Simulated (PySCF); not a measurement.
# NaSnCl₃, a complex of two parts: interaction energy and NMR shifts, part 3 of 4

PySCF 2.14.0. Atoms count from 0, parts from 1. Earlier steps stand in the parts before.

## 13. Counterpoise and decomposition: 2.28 Å

Job settings and geometry (Å):

```
{"job": {"kind": "inter", "xc": "PBE0", "basis": "def2-SVPD", "disp": "d3bj"}, "charge": 0, "multiplicity": 1, "parts": [{"atoms": "0-2", "charge": 0, "multiplicity": 1}, {"atoms": "3-4", "charge": 0, "multiplicity": 1}]}
Cl     0.982931     0.365322     0.685467
Sn    -0.732340     0.811264    -1.130120
Cl    -1.628796     2.706205     0.300936
Na     0.850145     2.862329     0.566615
Cl     0.742188     2.300391    -2.036197
```

Level: PBE0-D3(BJ)/def2-SVPD interaction energy, counterpoise and uncorrected, gas phase.

What it wrote:

```text
part 1, own basis, geometry of the cluster: E = -1134.2305786991 (as before)

part 2, own basis, geometry of the cluster: E = -622.1087848360 (as before)

part 1, own basis, relaxed alone: E = -1134.2400546609 (as before)

part 2, own basis, relaxed alone: E = -622.1157572290 (as before)

cluster
final grid: 60600 points
cycle   1  E = -1756.3855655267  dE = -1.234e-01  |g| = 3.153e-01  |ddm| = 1.989e+00
cycle   2  E = -1756.3836606369  dE =  1.905e-03  |g| = 3.416e-01  |ddm| = 9.234e-01
cycle   3  E = -1756.4201177536  dE = -3.646e-02  |g| = 2.494e-02  |ddm| = 4.860e-01
cycle   4  E = -1756.4202745911  dE = -1.568e-04  |g| = 8.435e-03  |ddm| = 3.991e-02
cycle   5  E = -1756.4202984941  dE = -2.390e-05  |g| = 1.737e-03  |ddm| = 1.875e-02
cycle   6  E = -1756.4202995166  dE = -1.022e-06  |g| = 5.132e-04  |ddm| = 3.387e-03
cycle   7  E = -1756.4202995953  dE = -7.870e-08  |g| = 1.339e-04  |ddm| = 9.435e-04
cycle   8  E = -1756.4202996011  dE = -5.761e-09  |g| = 3.280e-05  |ddm| = 2.172e-04
cycle   9  E = -1756.4202996014  dE = -3.247e-10  |g| = 7.241e-06  |ddm| = 4.778e-05
converged SCF energy = -1756.4202996014

part 1 in the basis of the cluster
final grid: 60600 points
cycle   1  E = -1134.2320762409  dE = -1.502e-03  |g| = 2.536e-03  |ddm| = 5.496e-01
cycle   2  E = -1134.2320786344  dE = -2.394e-06  |g| = 9.673e-04  |ddm| = 2.609e-02
cycle   3  E = -1134.2320787405  dE = -1.061e-07  |g| = 7.335e-04  |ddm| = 2.666e-03
cycle   4  E = -1134.2320789178  dE = -1.773e-07  |g| = 1.904e-04  |ddm| = 1.145e-03
cycle   5  E = -1134.2320789290  dE = -1.122e-08  |g| = 2.732e-05  |ddm| = 3.337e-04
cycle   6  E = -1134.2320789293  dE = -2.326e-10  |g| = 4.435e-06  |ddm| = 4.432e-05
converged SCF energy = -1134.2320789293

part 2 in the basis of the cluster
final grid: 60600 points
cycle   1  E = -622.1111440640  dE = -2.352e-03  |g| = 4.227e-03  |ddm| = 4.399e-01
cycle   2  E = -622.1111506285  dE = -6.565e-06  |g| = 9.367e-04  |ddm| = 3.001e-02
cycle   3  E = -622.1111507721  dE = -1.436e-07  |g| = 6.037e-04  |ddm| = 3.255e-03
cycle   4  E = -622.1111508783  dE = -1.062e-07  |g| = 1.219e-04  |ddm| = 9.715e-04
cycle   5  E = -622.1111508828  dE = -4.448e-09  |g| = 3.386e-05  |ddm| = 2.803e-04
cycle   6  E = -622.1111508831  dE = -3.652e-10  |g| = 1.405e-06  |ddm| = 3.742e-05
converged SCF energy = -622.1111508831

Interaction energy (kcal/mol)
  counterpoise      -51.069
  uncorrected       -53.494
  dispersion part    -2.707
  deformation        10.306
  binding           -40.763

Decomposition of the uncorrected value (kcal/mol)
  electrostatic    -169.494
  Pauli             217.963
  orbital           -99.256
  dispersion         -2.707

Charge of each part in the cluster: -0.269 0.269
```

It took 23 s on 1 thread of Intel Xeon at 2.50GHz, shared host; peak memory 0.55 GiB.

Counterpoise interaction energy: -51.07 kcal/mol.

## 14. NMR shieldings: PBE0/def2-SVP+pcSseg-1, 2.28 Å

Job settings and geometry (Å):

```
{"job": {"kind": "nmr", "xc": "PBE0", "basis": {"default": "pcSseg-1", "Sn": "def2-SVP"}, "pop": false}, "charge": 0, "multiplicity": 1, "parts": [{"atoms": "0-2", "charge": 0, "multiplicity": 1}, {"atoms": "3-4", "charge": 0, "multiplicity": 1}]}
Cl     0.982931     0.365322     0.685467
Sn    -0.732340     0.811264    -1.130120
Cl    -1.628796     2.706205     0.300936
Na     0.850145     2.862329     0.566615
Cl     0.742188     2.300391    -2.036197
```

With the program's defaults for keys left out, this is: GIAO PBE0/pcSseg-1 Sn:def2-SVP NMR shielding, scalar relativity only through core potentials, gas phase.

What it wrote:

```text
coarse grid: 33088 points
cycle   1  E = -1754.9429978684  dE = -2.064e+01  |g| = 2.746e+00  |ddm| = 7.558e+00
cycle   2  E = -1752.9885240898  dE =  1.954e+00  |g| = 3.710e+00  |ddm| = 7.221e+00
cycle   3  E = -1756.8023207332  dE = -3.814e+00  |g| = 2.076e-01  |ddm| = 4.018e+00
cycle   4  E = -1756.8127559577  dE = -1.044e-02  |g| = 1.482e-01  |ddm| = 5.299e-01
cycle   5  E = -1756.8183879109  dE = -5.632e-03  |g| = 1.305e-02  |ddm| = 1.694e-01
cycle   6  E = -1756.8184088129  dE = -2.090e-05  |g| = 5.515e-03  |ddm| = 1.991e-02
cycle   7  E = -1756.8184152951  dE = -6.482e-06  |g| = 1.927e-03  |ddm| = 8.237e-03
final grid: 60600 points
cycle   8  E = -1756.8184954759  dE =  2.926e-07  |g| = 2.273e-03  |ddm| = 5.019e-03
cycle   9  E = -1756.8184949406  dE =  5.353e-07  |g| = 2.695e-03  |ddm| = 5.829e-03
cycle  10  E = -1756.8184968135  dE = -1.873e-06  |g| = 2.739e-05  |ddm| = 3.154e-03
cycle  11  E = -1756.8184968137  dE = -2.137e-10  |g| = 1.108e-05  |ddm| = 5.909e-05
converged SCF energy = -1756.8184968137

GIAO shielding tensors (ppm)
atom      isotropic    diamagn.    paramagn.     s11        s22        s33       span
  0 Cl     783.747    1147.612    -363.865    632.864    685.522   1032.855    399.991
  1 Sn         nan         nan         nan        nan        nan        nan        nan
  2 Cl     783.560    1148.313    -364.754    631.987    685.132   1033.561    401.575
  3 Na     556.593     628.031     -71.438    540.801    559.253    569.726     28.926
  4 Cl     774.293    1148.232    -373.938    644.733    727.269    950.878    306.145
```

Wall time 21 s (1 thread of Intel Xeon at 2.50GHz, shared host); peak memory 0.64 GiB.

In short: σ Cl4 774, Cl0 784, Na3 557 ppm (means over like atoms).

## 15. Interaction energy: 3.81 Å

Job settings and geometry (Å):

```
{"job": {"kind": "inter", "xc": "PBE0", "basis": "def2-SVPD", "disp": "d3bj"}, "charge": 0, "multiplicity": 1, "parts": [{"atoms": "0-2", "charge": 0, "multiplicity": 1}, {"atoms": "3-4", "charge": 0, "multiplicity": 1}]}
Cl     0.982931     0.365322     0.685467
Sn    -0.732340     0.811264    -1.130120
Cl    -1.628796     2.706205     0.300936
Na     1.833163     3.855081    -0.037436
Cl     1.725206     3.293143    -2.640248
```

Method: PBE0-D3(BJ)/def2-SVPD interaction energy, counterpoise and uncorrected, gas phase.

What it wrote:

```text
part 1, own basis, geometry of the cluster: E = -1134.2305786991 (as before)

part 2, own basis, geometry of the cluster: E = -622.1087848360 (as before)

part 1, own basis, relaxed alone: E = -1134.2400546609 (as before)

part 2, own basis, relaxed alone: E = -622.1157572290 (as before)

cluster
final grid: 60600 points
cycle   1  E = -1756.3748227361  dE = -1.233e-02  |g| = 7.989e-02  |ddm| = 5.525e-01
cycle   2  E = -1756.3740541537  dE =  7.686e-04  |g| = 9.804e-02  |ddm| = 2.436e-01
cycle   3  E = -1756.3773663950  dE = -3.312e-03  |g| = 1.239e-02  |ddm| = 1.363e-01
cycle   4  E = -1756.3774150373  dE = -4.864e-05  |g| = 2.966e-03  |ddm| = 1.819e-02
cycle   5  E = -1756.3774187851  dE = -3.748e-06  |g| = 1.526e-03  |ddm| = 7.883e-03
cycle   6  E = -1756.3774196565  dE = -8.714e-07  |g| = 2.933e-04  |ddm| = 2.646e-03
cycle   7  E = -1756.3774196869  dE = -3.041e-08  |g| = 4.963e-05  |ddm| = 5.055e-04
cycle   8  E = -1756.3774196878  dE = -8.731e-10  |g| = 1.884e-05  |ddm| = 1.048e-04
converged SCF energy = -1756.3774196878

part 1 in the basis of the cluster
final grid: 60600 points
cycle   1  E = -1134.2312023662  dE = -6.213e-04  |g| = 1.279e-03  |ddm| = 1.856e-01
cycle   2  E = -1134.2312031771  dE = -8.109e-07  |g| = 8.174e-04  |ddm| = 9.202e-03
cycle   3  E = -1134.2312033089  dE = -1.318e-07  |g| = 5.089e-04  |ddm| = 1.735e-03
cycle   4  E = -1134.2312033994  dE = -9.046e-08  |g| = 6.861e-05  |ddm| = 7.624e-04
cycle   5  E = -1134.2312034008  dE = -1.392e-09  |g| = 1.020e-05  |ddm| = 1.047e-04
cycle   6  E = -1134.2312034008  dE = -3.638e-11  |g| = 1.677e-06  |ddm| = 1.629e-05
converged SCF energy = -1134.2312034008

part 2 in the basis of the cluster
final grid: 60600 points
cycle   1  E = -622.1095834875  dE = -7.941e-04  |g| = 1.585e-03  |ddm| = 2.116e-01
cycle   2  E = -622.1095851166  dE = -1.629e-06  |g| = 6.956e-04  |ddm| = 1.479e-02
cycle   3  E = -622.1095852055  dE = -8.894e-08  |g| = 4.343e-04  |ddm| = 1.889e-03
cycle   4  E = -622.1095852631  dE = -5.764e-08  |g| = 2.633e-05  |ddm| = 6.170e-04
cycle   5  E = -622.1095852634  dE = -2.267e-10  |g| = 9.134e-06  |ddm| = 5.489e-05
converged SCF energy = -622.1095852634

Interaction energy (kcal/mol)
  counterpoise      -25.207
  uncorrected       -26.096
  dispersion part    -2.220
  deformation        10.306
  binding           -14.900

Decomposition of the uncorrected value (kcal/mol)
  electrostatic     -18.371
  Pauli               3.861
  orbital            -9.366
  dispersion         -2.220

Charge of each part in the cluster: -0.063 0.063
```

Wall time 20 s (1 thread of Intel Xeon at 2.50GHz, shared host); peak memory 0.55 GiB.

Counterpoise interaction energy: -25.21 kcal/mol.

## 16. NMR shieldings: PBE0/def2-SVP+pcSseg-1, 3.81 Å

Job settings and geometry (Å):

```
{"job": {"kind": "nmr", "xc": "PBE0", "basis": {"default": "pcSseg-1", "Sn": "def2-SVP"}, "pop": false}, "charge": 0, "multiplicity": 1, "parts": [{"atoms": "0-2", "charge": 0, "multiplicity": 1}, {"atoms": "3-4", "charge": 0, "multiplicity": 1}]}
Cl     0.982931     0.365322     0.685467
Sn    -0.732340     0.811264    -1.130120
Cl    -1.628796     2.706205     0.300936
Na     1.833163     3.855081    -0.037436
Cl     1.725206     3.293143    -2.640248
```

With the program's defaults for keys left out, this is: GIAO PBE0/pcSseg-1 Sn:def2-SVP NMR shielding, scalar relativity only through core potentials, gas phase.

What it wrote:

```text
coarse grid: 33088 points
cycle   1  E = -1750.4941099592  dE = -1.660e+01  |g| = 3.435e+00  |ddm| = 7.729e+00
cycle   2  E = -1606.9494428177  dE =  1.435e+02  |g| = 1.079e+01  |ddm| = 2.158e+01
cycle   3  E = -1755.9188720938  dE = -1.490e+02  |g| = 1.508e+00  |ddm| = 2.040e+01
cycle   4  E = -1756.2951333888  dE = -3.763e-01  |g| = 1.232e+00  |ddm| = 3.359e+00
cycle   5  E = -1756.7337640631  dE = -4.386e-01  |g| = 3.846e-01  |ddm| = 1.624e+00
cycle   6  E = -1756.7755261767  dE = -4.176e-02  |g| = 1.002e-01  |ddm| = 5.898e-01
cycle   7  E = -1756.7778262872  dE = -2.300e-03  |g| = 1.552e-02  |ddm| = 1.156e-01
cycle   8  E = -1756.7778798029  dE = -5.352e-05  |g| = 4.805e-03  |ddm| = 1.828e-02
cycle   9  E = -1756.7778870715  dE = -7.269e-06  |g| = 1.215e-03  |ddm| = 6.584e-03
final grid: 60600 points
cycle  10  E = -1756.7779686768  dE =  2.168e-07  |g| = 1.665e-03  |ddm| = 4.768e-03
cycle  11  E = -1756.7779679107  dE =  7.662e-07  |g| = 2.333e-03  |ddm| = 5.386e-03
cycle  12  E = -1756.7779696042  dE = -1.694e-06  |g| = 1.100e-04  |ddm| = 3.011e-03
cycle  13  E = -1756.7779696074  dE = -3.147e-09  |g| = 2.248e-05  |ddm| = 1.420e-04
cycle  14  E = -1756.7779696075  dE = -1.637e-10  |g| = 6.657e-06  |ddm| = 3.612e-05
converged SCF energy = -1756.7779696075

GIAO shielding tensors (ppm)
atom      isotropic    diamagn.    paramagn.     s11        s22        s33       span
  0 Cl     561.448    1148.459    -587.011    153.427    608.854    922.062    768.635
  1 Sn         nan         nan         nan        nan        nan        nan        nan
  2 Cl     560.406    1147.744    -587.338    151.415    606.597    923.206    771.792
  3 Na     591.467     626.446     -34.979    573.030    576.913    624.458     51.429
  4 Cl     896.997    1147.789    -250.792    761.673    778.650   1150.669    388.996
```

Wall time 20 s (1 thread of Intel Xeon at 2.50GHz, shared host); peak memory 0.69 GiB.

In short: σ Cl0 561, Cl4 897, Na3 591 ppm (means over like atoms).

## 17. Interaction energy: 2.16 Å

Job settings and geometry (Å):

```
{"job": {"kind": "inter", "xc": "PBE0", "basis": "def2-SVPD", "disp": "d3bj"}, "charge": 0, "multiplicity": 1, "parts": [{"atoms": "0-2", "charge": 0, "multiplicity": 1}, {"atoms": "3-4", "charge": 0, "multiplicity": 1}]}
Cl     0.982931     0.365322     0.685467
Sn    -0.732340     0.811264    -1.130120
Cl    -1.628796     2.706205     0.300936
Na     0.768226     2.779600     0.616953
Cl     0.660269     2.217662    -1.985859
```

Method: PBE0-D3(BJ)/def2-SVPD interaction energy, counterpoise and uncorrected, gas phase.

What it wrote:

```text
part 1, own basis, geometry of the cluster: E = -1134.2305786991 (as before)

part 2, own basis, geometry of the cluster: E = -622.1087848360 (as before)

part 1, own basis, relaxed alone: E = -1134.2400546609 (as before)

part 2, own basis, relaxed alone: E = -622.1157572290 (as before)

cluster
final grid: 60600 points
cycle   1  E = -1756.3549392765  dE = -1.535e-01  |g| = 3.437e-01  |ddm| = 2.288e+00
cycle   2  E = -1756.3541954811  dE =  7.438e-04  |g| = 3.658e-01  |ddm| = 1.025e+00
cycle   3  E = -1756.3954508970  dE = -4.126e-02  |g| = 2.776e-02  |ddm| = 5.335e-01
cycle   4  E = -1756.3956431032  dE = -1.922e-04  |g| = 9.041e-03  |ddm| = 4.635e-02
cycle   5  E = -1756.3956702443  dE = -2.714e-05  |g| = 1.702e-03  |ddm| = 2.049e-02
cycle   6  E = -1756.3956711960  dE = -9.518e-07  |g| = 4.691e-04  |ddm| = 3.567e-03
cycle   7  E = -1756.3956712579  dE = -6.190e-08  |g| = 1.467e-04  |ddm| = 9.425e-04
cycle   8  E = -1756.3956712648  dE = -6.838e-09  |g| = 2.744e-05  |ddm| = 2.306e-04
cycle   9  E = -1756.3956712650  dE = -2.351e-10  |g| = 6.870e-06  |ddm| = 4.403e-05
converged SCF energy = -1756.3956712650

part 1 in the basis of the cluster
final grid: 60600 points
cycle   1  E = -1134.2321631199  dE = -1.588e-03  |g| = 2.651e-03  |ddm| = 5.982e-01
cycle   2  E = -1134.2321656733  dE = -2.553e-06  |g| = 1.107e-03  |ddm| = 2.815e-02
cycle   3  E = -1134.2321658080  dE = -1.347e-07  |g| = 8.728e-04  |ddm| = 3.106e-03
cycle   4  E = -1134.2321660629  dE = -2.549e-07  |g| = 1.916e-04  |ddm| = 1.346e-03
cycle   5  E = -1134.2321660743  dE = -1.141e-08  |g| = 2.719e-05  |ddm| = 3.357e-04
cycle   6  E = -1134.2321660745  dE = -2.217e-10  |g| = 4.619e-06  |ddm| = 4.597e-05
converged SCF energy = -1134.2321660745

part 2 in the basis of the cluster
final grid: 60600 points
cycle   1  E = -622.1113200281  dE = -2.526e-03  |g| = 4.621e-03  |ddm| = 4.662e-01
cycle   2  E = -622.1113274817  dE = -7.454e-06  |g| = 1.071e-03  |ddm| = 3.230e-02
cycle   3  E = -622.1113276819  dE = -2.002e-07  |g| = 6.528e-04  |ddm| = 3.646e-03
cycle   4  E = -622.1113278062  dE = -1.243e-07  |g| = 1.370e-04  |ddm| = 1.076e-03
cycle   5  E = -622.1113278117  dE = -5.528e-09  |g| = 4.053e-05  |ddm| = 3.173e-04
cycle   6  E = -622.1113278123  dE = -5.160e-10  |g| = 1.532e-06  |ddm| = 4.785e-05
converged SCF energy = -622.1113278123

Interaction energy (kcal/mol)
  counterpoise      -35.487
  uncorrected       -38.076
  dispersion part    -2.746
  deformation        10.306
  binding           -25.181

Decomposition of the uncorrected value (kcal/mol)
  electrostatic    -221.967
  Pauli             308.488
  orbital          -121.852
  dispersion         -2.746

Charge of each part in the cluster: -0.291 0.291
```

It took 24 s on 1 thread of Intel Xeon at 2.50GHz, shared host; peak memory 0.56 GiB.

Counterpoise interaction energy: -35.49 kcal/mol.

## 18. Shielding tensors: PBE0/def2-SVP+pcSseg-1, 2.16 Å

Job settings and geometry (Å):

```
{"job": {"kind": "nmr", "xc": "PBE0", "basis": {"default": "pcSseg-1", "Sn": "def2-SVP"}, "pop": false}, "charge": 0, "multiplicity": 1, "parts": [{"atoms": "0-2", "charge": 0, "multiplicity": 1}, {"atoms": "3-4", "charge": 0, "multiplicity": 1}]}
Cl     0.982931     0.365322     0.685467
Sn    -0.732340     0.811264    -1.130120
Cl    -1.628796     2.706205     0.300936
Na     0.768226     2.779600     0.616953
Cl     0.660269     2.217662    -1.985859
```

Method: GIAO PBE0/pcSseg-1 Sn:def2-SVP NMR shielding, scalar relativity only through core potentials, gas phase.

What it wrote:

```text
coarse grid: 33088 points
cycle   1  E = -1754.9848232458  dE = -2.059e+01  |g| = 2.720e+00  |ddm| = 7.598e+00
cycle   2  E = -1753.0923947002  dE =  1.892e+00  |g| = 3.639e+00  |ddm| = 7.276e+00
cycle   3  E = -1756.7742410093  dE = -3.682e+00  |g| = 2.258e-01  |ddm| = 4.071e+00
cycle   4  E = -1756.7881405051  dE = -1.390e-02  |g| = 1.459e-01  |ddm| = 5.734e-01
cycle   5  E = -1756.7937758457  dE = -5.635e-03  |g| = 1.475e-02  |ddm| = 1.720e-01
cycle   6  E = -1756.7938090888  dE = -3.324e-05  |g| = 5.882e-03  |ddm| = 2.209e-02
cycle   7  E = -1756.7938160985  dE = -7.010e-06  |g| = 1.757e-03  |ddm| = 8.178e-03
final grid: 60600 points
cycle   8  E = -1756.7939048738  dE =  1.583e-07  |g| = 2.030e-03  |ddm| = 4.671e-03
cycle   9  E = -1756.7939045127  dE =  3.611e-07  |g| = 2.364e-03  |ddm| = 5.210e-03
cycle  10  E = -1756.7939059294  dE = -1.417e-06  |g| = 3.958e-05  |ddm| = 2.781e-03
cycle  11  E = -1756.7939059299  dE = -4.329e-10  |g| = 1.209e-05  |ddm| = 7.471e-05
converged SCF energy = -1756.7939059299

GIAO shielding tensors (ppm)
atom      isotropic    diamagn.    paramagn.     s11        s22        s33       span
  0 Cl     782.461    1147.502    -365.042    632.669    678.096   1036.617    403.948
  1 Sn         nan         nan         nan        nan        nan        nan        nan
  2 Cl     782.433    1148.496    -366.063    632.492    677.631   1037.175    404.683
  3 Na     547.595     628.488     -80.893    522.381    549.521    570.885     48.504
  4 Cl     776.201    1148.392    -372.191    662.783    753.950    911.869    249.086
```

Run time: 19 s. Hardware: 1 thread of Intel Xeon at 2.50GHz, shared host; peak memory 0.64 GiB.

In short: σ Cl4 776, Cl0 782, Na3 548 ppm (means over like atoms).

## 19. Interaction energy: 2.03 Å

Job settings and geometry (Å):

```
{"job": {"kind": "inter", "xc": "PBE0", "basis": "def2-SVPD", "disp": "d3bj"}, "charge": 0, "multiplicity": 1, "parts": [{"atoms": "0-2", "charge": 0, "multiplicity": 1}, {"atoms": "3-4", "charge": 0, "multiplicity": 1}]}
Cl     0.982931     0.365322     0.685467
Sn    -0.732340     0.811264    -1.130120
Cl    -1.628796     2.706205     0.300936
Na     0.686308     2.696871     0.667290
Cl     0.578351     2.134933    -1.935522
```

Level: PBE0-D3(BJ)/def2-SVPD interaction energy, counterpoise and uncorrected, gas phase.

What it wrote:

```text
part 1, own basis, geometry of the cluster: E = -1134.2305786991 (as before)

part 2, own basis, geometry of the cluster: E = -622.1087848360 (as before)

part 1, own basis, relaxed alone: E = -1134.2400546609 (as before)

part 2, own basis, relaxed alone: E = -622.1157572290 (as before)

cluster
final grid: 60600 points
cycle   1  E = -1756.3037868967  dE = -1.930e-01  |g| = 3.710e-01  |ddm| = 2.652e+00
cycle   2  E = -1756.3046081832  dE = -8.213e-04  |g| = 3.876e-01  |ddm| = 1.135e+00
cycle   3  E = -1756.3503094266  dE = -4.570e-02  |g| = 3.119e-02  |ddm| = 5.842e-01
cycle   4  E = -1756.3505508669  dE = -2.414e-04  |g| = 9.484e-03  |ddm| = 5.431e-02
cycle   5  E = -1756.3505803963  dE = -2.953e-05  |g| = 1.735e-03  |ddm| = 2.225e-02
cycle   6  E = -1756.3505813329  dE = -9.366e-07  |g| = 3.907e-04  |ddm| = 3.866e-03
cycle   7  E = -1756.3505813723  dE = -3.942e-08  |g| = 1.565e-04  |ddm| = 9.000e-04
cycle   8  E = -1756.3505813801  dE = -7.720e-09  |g| = 2.328e-05  |ddm| = 2.495e-04
cycle   9  E = -1756.3505813802  dE = -1.537e-10  |g| = 5.528e-06  |ddm| = 4.502e-05
converged SCF energy = -1756.3505813802

part 1 in the basis of the cluster
final grid: 60600 points
cycle   1  E = -1134.2322635544  dE = -1.687e-03  |g| = 2.773e-03  |ddm| = 6.578e-01
cycle   2  E = -1134.2322662775  dE = -2.723e-06  |g| = 1.287e-03  |ddm| = 3.074e-02
cycle   3  E = -1134.2322664853  dE = -2.077e-07  |g| = 9.985e-04  |ddm| = 3.663e-03
cycle   4  E = -1134.2322668196  dE = -3.344e-07  |g| = 1.980e-04  |ddm| = 1.537e-03
cycle   5  E = -1134.2322668321  dE = -1.245e-08  |g| = 2.679e-05  |ddm| = 3.430e-04
cycle   6  E = -1134.2322668323  dE = -2.001e-10  |g| = 4.713e-06  |ddm| = 4.748e-05
converged SCF energy = -1134.2322668323

part 2 in the basis of the cluster
final grid: 60600 points
cycle   1  E = -622.1114736544  dE = -2.679e-03  |g| = 4.971e-03  |ddm| = 4.909e-01
cycle   2  E = -622.1114819396  dE = -8.285e-06  |g| = 1.210e-03  |ddm| = 3.467e-02
cycle   3  E = -622.1114822047  dE = -2.651e-07  |g| = 7.088e-04  |ddm| = 4.101e-03
cycle   4  E = -622.1114823518  dE = -1.471e-07  |g| = 1.502e-04  |ddm| = 1.197e-03
cycle   5  E = -622.1114823584  dE = -6.580e-09  |g| = 4.554e-05  |ddm| = 3.544e-04
cycle   6  E = -622.1114823590  dE = -6.484e-10  |g| = 1.677e-06  |ddm| = 5.743e-05
converged SCF energy = -622.1114823590

Interaction energy (kcal/mol)
  counterpoise       -7.067
  uncorrected        -9.815
  dispersion part    -2.780
  deformation        10.306
  binding             3.239

Decomposition of the uncorrected value (kcal/mol)
  electrostatic    -293.163
  Pauli             436.592
  orbital          -150.464
  dispersion         -2.780

Charge of each part in the cluster: -0.311 0.311
```

It took 24 s on 1 thread of Intel Xeon at 2.50GHz, shared host; peak memory 0.56 GiB.

In short: -7.07 kcal/mol with counterpoise, basis-set superposition error 2.75.

(Continued in part 4 of 4.)
